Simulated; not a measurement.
# C₆H₆O₃: geometry at several levels, part 2 of 2

Wanted for C₆H₆O₃: geometry at several levels.

Gaussian bases. Earlier steps stand in the parts before.

### 5 Relaxation, LDA/def2-SVP

Input file input.yaml:

```yaml
crystal:
  periodic: [false, false, false]
  atoms:
    - { symbol: O, position_ang: [-1.91195427, -1.57953186, 0.51126135] }
    - { symbol: C, position_ang: [-0.71316388, -1.04903011, 0.15603767] }
    - { symbol: C, position_ang: [0.34503769, -1.8677104, -0.27811569] }
    - { symbol: C, position_ang: [1.56931103, -1.27253086, -0.62063933] }
    - { symbol: C, position_ang: [1.77589516, 0.1126731, -0.52740278] }
    - { symbol: C, position_ang: [0.71761145, 0.93314833, -0.09609301] }
    - { symbol: O, position_ang: [0.87277735, 2.27726693, 0.01718458] }
    - { symbol: C, position_ang: [-0.52173576, 0.34483296, 0.22357806] }
    - { symbol: O, position_ang: [-1.57399517, 1.16093747, 0.66317102] }
    - { symbol: H, position_ang: [-2.42716958, -0.8363969, 0.89267052] }
    - { symbol: H, position_ang: [0.19126294, -2.95404382, -0.33472692] }
    - { symbol: H, position_ang: [2.39735789, -1.91335194, -0.95988428] }
    - { symbol: H, position_ang: [2.7409274, 0.5740527, -0.77845993] }
    - { symbol: H, position_ang: [0.046415, 2.60500501, 0.43312961] }
    - { symbol: H, position_ang: [-2.10387725, 1.4073494, -0.12210088] }
basis:
  gaussian: { orbitals: def2-SVP }
hamiltonian:
  xc: lda
relax:
  f_tol: 0.004
  max_steps: 150
```

Command:

```console
> dft run input.yaml --threads 4 --pin off --max-ram 10240MiB --backend cpu --events-out ev --progress --plain --runs-dir out
```

Output (excerpt; [...] marks lines left out):

```text
Warning: RAYON_NUM_THREADS=4 ignored (pool sized by the plan → 4); use --threads N
[...]
Functional definition: SPW92
[...]
1725 factors; their error is unknown
[...]
mean field -12350.54960044 eV, -453.8743263131 hartree, gradient 4.1e-5 eV, S^2 0.000000; 0 other end points of the search recorded, 0 dependent functions left out
[...]
reference -12350.54963238 eV, -453.8743274867 hartree; 33, 33 occupied and 123, 123 virtual orbitals, 1725 factors
relax step   1: F+E_penalty+E_count = -12350.54960044 eV  Δ(F+E_penalty+E_count) = +0.000e0 eV  max|allowed force component| = 8.585e-1 eV/Å  Δτ_max = 0.0000 Å  (31 SCF iters, accepted)
[...]
relax step   4: F+E_penalty+E_count = -12350.59731836 eV  Δ(F+E_penalty+E_count) = -4.975e-4 eV  max|allowed force component| = 1.500e-2 eV/Å  Δτ_max = 0.0113 Å  (34 SCF iters, accepted)
[...]
Atom 5 at     0.714079     0.924206    -0.099937 Å, force     0.001354    -0.001871    -0.000809 eV/Å
Atom 6 at     0.840389     2.251476     0.028198 Å, force    -0.001246    -0.001595     0.001446 eV/Å
Atom 7 at    -0.513120     0.334475     0.214297 Å, force    -0.001773     0.001397    -0.001707 eV/Å
Atom 8 at    -1.551677     1.138206     0.647645 Å, force    -0.002763     0.001552    -0.000365 eV/Å
Atom 9 at    -2.395179    -0.781768     0.885716 Å, force    -0.000467    -0.000460    -0.000201 eV/Å
Atom 10 at     0.192955    -2.950136    -0.326344 Å, force     0.000336     0.002366    -0.000218 eV/Å
Atom 11 at     2.390038    -1.907071    -0.959657 Å, force     0.000678    -0.001046     0.000167 eV/Å
Atom 12 at     2.731989     0.576161    -0.780776 Å, force    -0.001967    -0.001146     0.000348 eV/Å
Atom 13 at     0.004110     2.550988     0.455512 Å, force     0.000388     0.000433    -0.000131 eV/Å
Atom 14 at    -2.078231     1.415584    -0.132131 Å, force     0.001127    -0.000265     0.001790 eV/Å
Dipole moment:    -0.451295     0.314499    -0.078204 e Å
```

Wall time 14 s (4 threads of Arm Neoverse N1, shared host); peak memory 0.22 GiB.

Step by step:

| step | energy from step 1 (eV) | largest force component (eV/Å) |
| --- | --- | --- |
| 1 | 0.0000 | 0.8585 |
| 2 | -0.0409 | 0.3146 |
| 3 | -0.0472 | 0.0457 |
| 4 | -0.0477 | 0.0150 |
| 5 | -0.0477 | 0.0034 |

Step 1 is the start.

Before: Bond lengths (14 of 15 bonds, heavy atoms first): O1–C2 1.358 Å, C2–C3 1.407 Å, C3–C4 1.404 Å, C4–C5 1.404 Å, C5–C6 1.407 Å, C6–O7 1.358 Å, C2–C8 1.409 Å, C6–C8 1.409 Å, C8–O9 1.402 Å, O1–H10 0.981 Å, C3–H11 1.099 Å, C4–H12 1.101 Å, C5–H13 1.099 Å, O7–H14 0.981 Å. Angles (14 of 21 angles, heavy atoms first): O1–C2–C3 121.2°, O1–C2–C8 119.6°, C3–C2–C8 119.2°, C2–C3–C4 119.0°, C3–C4–C5 122.0°, C4–C5–C6 119.0°, C5–C6–O7 121.1°, C5–C6–C8 119.2°, O7–C6–C8 119.7°, C2–C8–C6 121.5°, C2–C8–O9 119.3°, C6–C8–O9 119.2°, C2–O1–H10 105.6°, C2–C3–H11 119.1°.

After: Bond lengths (14 of 15 bonds, heavy atoms first): O1–C2 1.339 Å, C2–C3 1.397 Å, C3–C4 1.395 Å, C4–C5 1.395 Å, C5–C6 1.397 Å, C6–O7 1.339 Å, C2–C8 1.397 Å, C6–C8 1.397 Å, C8–O9 1.383 Å, O1–H10 0.986 Å, C3–H11 1.102 Å, C4–H12 1.103 Å, C5–H13 1.102 Å, O7–H14 0.986 Å. Angles (14 of 21 angles, heavy atoms first): O1–C2–C3 122.4°, O1–C2–C8 118.7°, C3–C2–C8 119.0°, C2–C3–C4 118.9°, C3–C4–C5 122.2°, C4–C5–C6 118.9°, C5–C6–O7 122.4°, C5–C6–C8 119.0°, O7–C6–C8 118.7°, C2–C8–C6 122.0°, C2–C8–O9 119.0°, C6–C8–O9 119.0°, C2–O1–H10 105.2°, C2–C3–H11 119.0°.

### 6 Relaxation, PBE-D4/def2-SVP

Edit input.yaml of step 5 so:

```diff
@@ -21,3 +21,4 @@
 hamiltonian:
-  xc: lda
+  xc: pbe
+  dispersion: d4
 relax:
```

Command:

```console
> dft run input.yaml --threads 4 --pin off --max-ram 10240MiB --backend cpu --events-out ev --progress --plain --runs-dir out
```

Output (excerpt; [...] marks lines left out):

```text
Warning: RAYON_NUM_THREADS=4 ignored (pool sized by the plan → 4); use --threads N
[...]
[... 1 set-up line as earlier in the session ...]
[...]
1725 factors; their error is unknown
[...]
mean field -12437.27872671 eV, -457.0615629164 hartree, gradient 5.9e-5 eV, S^2 0.000000; 0 other end points of the search recorded, 0 dependent functions left out
[...]
reference -12437.27876065 eV, -457.0615641635 hartree; 33, 33 occupied and 123, 123 virtual orbitals, 1725 factors
relax step   1: F+E_penalty+E_count = -12437.69132537 eV  Δ(F+E_penalty+E_count) = +0.000e0 eV  max|allowed force component| = 1.128e-2 eV/Å  Δτ_max = 0.0000 Å  (32 SCF iters, accepted)
[...]
relax step   3: F+E_penalty+E_count = -12437.69146510 eV  Δ(F+E_penalty+E_count) = -5.964e-5 eV  max|allowed force component| = 8.003e-3 eV/Å  Δτ_max = 0.0101 Å  (34 SCF iters, accepted)
[...]
Atom 5 at     0.715238     0.932284    -0.098698 Å, force    -0.000304     0.000022    -0.000158 eV/Å
Atom 6 at     0.868926     2.276621     0.017393 Å, force    -0.000061     0.000564     0.000053 eV/Å
Atom 7 at    -0.523961     0.343296     0.220534 Å, force     0.000164    -0.000510     0.000235 eV/Å
Atom 8 at    -1.576339     1.158203     0.662431 Å, force    -0.000131    -0.000011     0.000437 eV/Å
Atom 9 at    -2.429074    -0.837766     0.887209 Å, force     0.000092    -0.000168    -0.000404 eV/Å
Atom 10 at     0.195114    -2.955977    -0.328228 Å, force     0.000081    -0.000093     0.000076 eV/Å
Atom 11 at     2.398096    -1.913042    -0.959738 Å, force     0.000072    -0.000057     0.000010 eV/Å
Atom 12 at     2.738429     0.575387    -0.782670 Å, force    -0.000042     0.000073    -0.000112 eV/Å
Atom 13 at     0.045671     2.600263     0.442354 Å, force     0.000431    -0.000122     0.000012 eV/Å
Atom 14 at    -2.093743     1.426110    -0.124340 Å, force     0.000163     0.000622    -0.000500 eV/Å
Dipole moment:    -0.418113     0.289953    -0.079220 e Å
```

It took 19 s on 4 threads of Arm Neoverse N1, shared host; peak memory 0.22 GiB.

Relaxation path:

```
step  E - E(step 1) (eV)  largest force component (eV/Å)
   1              0.0000                          0.0113
   2             -0.0001                          0.0067
   3             -0.0001                          0.0080
   4             -0.0002                          0.0006
```

Step 1 is the start.

Before: Bond lengths (14 of 15 bonds, heavy atoms first): O1–C2 1.358 Å, C2–C3 1.407 Å, C3–C4 1.404 Å, C4–C5 1.404 Å, C5–C6 1.407 Å, C6–O7 1.358 Å, C2–C8 1.409 Å, C6–C8 1.409 Å, C8–O9 1.402 Å, O1–H10 0.981 Å, C3–H11 1.099 Å, C4–H12 1.101 Å, C5–H13 1.099 Å, O7–H14 0.981 Å. Angles (14 of 21 angles, heavy atoms first): O1–C2–C3 121.2°, O1–C2–C8 119.6°, C3–C2–C8 119.2°, C2–C3–C4 119.0°, C3–C4–C5 122.0°, C4–C5–C6 119.0°, C5–C6–O7 121.1°, C5–C6–C8 119.2°, O7–C6–C8 119.7°, C2–C8–C6 121.5°, C2–C8–O9 119.3°, C6–C8–O9 119.2°, C2–O1–H10 105.6°, C2–C3–H11 119.1°.

After: Bond lengths (14 of 15 bonds, heavy atoms first): O1–C2 1.358 Å, C2–C3 1.407 Å, C3–C4 1.404 Å, C4–C5 1.404 Å, C5–C6 1.407 Å, C6–O7 1.358 Å, C2–C8 1.409 Å, C6–C8 1.409 Å, C8–O9 1.402 Å, O1–H10 0.981 Å, C3–H11 1.099 Å, C4–H12 1.101 Å, C5–H13 1.099 Å, O7–H14 0.981 Å. Angles (14 of 21 angles, heavy atoms first): O1–C2–C3 121.2°, O1–C2–C8 119.6°, C3–C2–C8 119.2°, C2–C3–C4 119.0°, C3–C4–C5 122.0°, C4–C5–C6 119.0°, C5–C6–O7 121.2°, C5–C6–C8 119.2°, O7–C6–C8 119.6°, C2–C8–C6 121.5°, C2–C8–O9 119.3°, C6–C8–O9 119.2°, C2–O1–H10 105.6°, C2–C3–H11 119.1°.

### 7 Geometries side by side

| level | O1–C2 (Å) | C2–C3 (Å) | C2–C8 (Å) | rotational constants (MHz) | dipole (D) | CPU time |
| --- | --- | --- | --- | --- | --- | --- |
| HF/STO-3G | 1.3919 | 1.3925 | 1.3964 | 2300.6, 1825.8, 1021.7 | 1.54 | 27 s |
| HF/6-31G* | 1.3460 | 1.3854 | 1.3859 | 2356.5, 1875.3, 1048.1 | 1.87 | 92 s |
| LDA/def2-SVP | 1.3394 | 1.3965 | 1.3973 | 2320.8, 1886.2, 1044.6 | 2.67 | 51 s |
| PBE-D4/def2-SVP | 1.3581 | 1.4067 | 1.4087 | 2286.7, 1837.4, 1022.7 | 2.47 | 69 s |

Constants are for the commonest isotopes at the equilibrium geometry; times are CPU times of the relaxations.

### 8 Summary of results

What follows sums up all 2 parts.

```
                quantity    value
O1–C2 at PBE-D4/def2-SVP  1.358 Å
C2–C3 at PBE-D4/def2-SVP  1.407 Å
C2–C8 at PBE-D4/def2-SVP  1.409 Å
```

What this shows: The O1–C2 distance spreads over 0.052 Å, from LDA/def2-SVP (shortest) to HF/STO-3G.
